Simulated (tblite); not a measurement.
# GFN2-xTB run of GeSiNH5O (SMILES [NH]1[SiH2][O][GeH2]1)

What is the vertical singlet–triplet gap of GeSiNH5O at GFN2-xTB? 

Program for the calculation: tblite 0.8.0.

32 further runs of the same task are left out: 32 set aside as unsound or not needed.

**1. The system as given**

GeSiNH5O: 9 atoms, total charge 0, spin state singlet. As SMILES, `[NH]1[SiH2][O][GeH2]1`. Geometry: relaxed at PBE0-D4/def2-TZVP.

Bond lengths: N1–Si2 1.727 Å, Si2–O3 1.664 Å, N1–Ge4 1.840 Å, O3–Ge4 1.809 Å, N1–H5 1.003 Å, Si2–H6 1.488 Å, Si2–H7 1.488 Å, Ge4–H8 1.538 Å, Ge4–H9 1.538 Å. Some angles: N1–Si2–O3 91.4°, Si2–N1–Ge4 91.0°, Si2–O3–Ge4 94.2°, N1–Ge4–O3 83.4°, N1–Si2–H6 115.6°, N1–Si2–H7 115.6°, O3–Si2–H6 112.8°, O3–Si2–H7 112.8°, Si2–N1–H5 136.3°, Ge4–N1–H5 132.7°.

**2. Energy and forces at GFN2-xTB**

script.py

```python
import json
import numpy as np
from tblite.interface import Calculator
from tblite.interface import symbols_to_numbers

geometry = """
N     -0.124700    -0.469200     0.902000
Si    -0.799100     0.945600     0.175600
O      0.111300     0.721700    -1.199300
Ge     0.909700    -0.781600    -0.587900
H     -0.234000    -0.960400     1.769300
H     -2.262700     0.897900    -0.086900
H     -0.495900     2.228500     0.865000
H      0.554200    -2.018000    -1.431500
H      2.429700    -0.610800    -0.423400
"""
lines = [l.split() for l in geometry.strip().splitlines()]
symbols = [l[0] for l in lines]
numbers = np.array(symbols_to_numbers(symbols))
positions = np.array([l[1:4] for l in lines], float) / 0.529177210903

tb = Calculator("GFN2-xTB", numbers, positions, charge=0, uhf=0)
tb.set("verbosity", 0)
tb.set("accuracy", 0.1)
tb.add("spin-polarization", 1.0)
res = tb.singlepoint()

print(f"Total energy: {res.get('energy') * 627.5095:.8f} kcal/mol")
eps = np.atleast_2d(res.get("orbital-energies")) * 27.211386
occ = np.atleast_2d(res.get("orbital-occupations"))
filled = occ.sum(axis=0) if eps.shape[0] == 1 else occ[0]
homo = np.nonzero(filled > 0.5)[0].max()
print("  MO   occupation   energy/eV")
for i in range(max(0, homo - 4), min(eps.shape[1], homo + 5)):
    print(f"{i + 1:4d} {filled[i]:10.4f} {eps[0, i]:12.4f}")
mu = res.get("dipole") * 2.541746
print(f"dipole: {np.linalg.norm(mu):.4f} D, components " + " ".join(f"{c:.4f}" for c in mu))
q = res.get("charges")
g = res.get("gradient")
print("atom     charge      dE/dx        dE/dy        dE/dz   (Eh/bohr)")
for i, s in enumerate(symbols):
    print(f"{s:<2}{i + 1:<3} {q[i]:9.4f} {g[i, 0]:12.7f} {g[i, 1]:12.7f} {g[i, 2]:12.7f}")
print(f"gradient norm {np.linalg.norm(g):.6f} Eh/bohr")
out = {k: np.asarray(res.get(k)).tolist() for k in ("energy", "gradient", "charges", "dipole", "orbital-energies", "orbital-occupations")}
out.update(symbols=symbols, positions=(positions * 0.529177210903).tolist())
json.dump(out, open("results.json", "w"))
```

Started as:

```sh
python script.py
```

Output:

```text
Total energy: -8317.99221869 kcal/mol
  MO   occupation   energy/eV
   8     1.0000     -12.0428
   9     1.0000     -11.9990
  10     1.0000     -11.7161
  11     1.0000     -11.4063
  12     1.0000     -10.4446
  13     0.0000      -5.6071
  14     0.0000      -4.2171
  15     0.0000      -3.9073
  16     0.0000      -3.4466
dipole: 2.1214 D, components 0.3423 -1.5183 1.4416
atom     charge      dE/dx        dE/dy        dE/dz   (Eh/bohr)
N 1     -0.4060   -0.0106049    0.0100044    0.0055891
Si2      0.5975    0.0160497   -0.0201790   -0.0014637
O 3     -0.4626    0.0017862    0.0022950   -0.0064828
Ge4      0.2899   -0.0034965    0.0053573   -0.0010181
H 5      0.1495    0.0034212   -0.0037189   -0.0011825
H 6     -0.0889   -0.0104550    0.0035280    0.0008697
H 7     -0.0887   -0.0025711    0.0094990    0.0050963
H 8      0.0046   -0.0004182   -0.0059070   -0.0024818
H 9      0.0048    0.0062886   -0.0008789    0.0010737
gradient norm 0.036853 Eh/bohr
```

It took 0.17 s on 1 thread of Intel Xeon at 2.70GHz, shared host.

**3. The triplet at the same level**

job.py

```python
import json
import numpy as np
from ase import Atom, Atoms
from tblite.ase import TBLite
from ase.units import kJ, mol as mol_
from ase.units import Debye

molecule = Atoms([
    Atom("N", (-0.124700, -0.469200, 0.902000)),
    Atom("Si", (-0.799100, 0.945600, 0.175600)),
    Atom("O", (0.111300, 0.721700, -1.199300)),
    Atom("Ge", (0.909700, -0.781600, -0.587900)),
    Atom("H", (-0.234000, -0.960400, 1.769300)),
    Atom("H", (-2.262700, 0.897900, -0.086900)),
    Atom("H", (-0.495900, 2.228500, 0.865000)),
    Atom("H", (0.554200, -2.018000, -1.431500)),
    Atom("H", (2.429700, -0.610800, -0.423400)),
])
start = molecule.get_positions()

molecule.calc = TBLite(
    method="GFN2-xTB",
    charge=0,
    multiplicity=3,
    accuracy=0.1,
    spin_polarization=1.0,
    verbosity=0,
)
print(f"Potential energy: {molecule.get_potential_energy() / (kJ / mol_):.6f} kJ/mol")
print(f"Dipole: {np.linalg.norm(molecule.get_dipole_moment()) / Debye:.4f} D")
print("Charges:", np.round(molecule.get_charges(), 4))
print("Forces (eV/angstrom):")
for a, F in zip(molecule, molecule.get_forces()):
    print(f"{a.symbol:<2} {F[0]:11.6f} {F[1]:11.6f} {F[2]:11.6f}")
json.dump(dict(energy=molecule.get_potential_energy(), forces=molecule.get_forces().tolist(), dipole=molecule.get_dipole_moment().tolist(), charges=molecule.get_charges().tolist(),
               symbols=molecule.get_chemical_symbols(), start=start.tolist(), final=molecule.positions.tolist()), open("results.json", "w"))
```

Started as:

```sh
python job.py
```

Output:

```text
Potential energy: -34311.970847 kJ/mol
Dipole: 2.7076 D
Charges: [-0.3359  0.4259 -0.4454  0.2016  0.1535 -0.0036 -0.0038  0.0039  0.0039]
Forces (eV/angstrom):
N     0.338792   -0.829918    0.509034
Si   -1.855929    2.543305   -0.093465
O     0.076043   -0.511945    0.569114
Ge    1.664341   -1.454775   -1.047002
H    -0.149983   -0.042081    0.339680
H     0.451328   -0.109448   -0.031516
H     0.072163   -0.393389   -0.239230
H    -0.014885    0.611665    0.149802
H    -0.581871    0.186585   -0.156416
```

It took 0.23 s on 1 thread of Intel Xeon at 2.70GHz, shared host.

**4. Summary of results**

Level: GFN2-xTB.

| quantity | value |
| --- | --- |
| singlet: total energy | -13.25556 Eh |
| singlet: dipole moment | 2.12 D |
| singlet: HOMO energy | -10.44 eV |
| singlet: LUMO energy | -5.61 eV |
| singlet: HOMO–LUMO gap | 4.84 eV |
| singlet: largest force on an atom | 1.328 eV/Å |
| triplet: total energy | -13.06874 Eh |
| triplet: dipole moment | 2.71 D |
| triplet: largest force on an atom | 3.150 eV/Å |
| vertical energy of the triplet above the singlet | 5.084 eV |

What this shows: At this shape the triplet lies 5.08 eV (491 kJ/mol) above the singlet. The largest force (singlet) is 1.33 eV/Å: the shape isn't a stationary point for this species at this level. Mulliken charges (triplet) run from -0.45 on O3 to +0.43 on Si2.
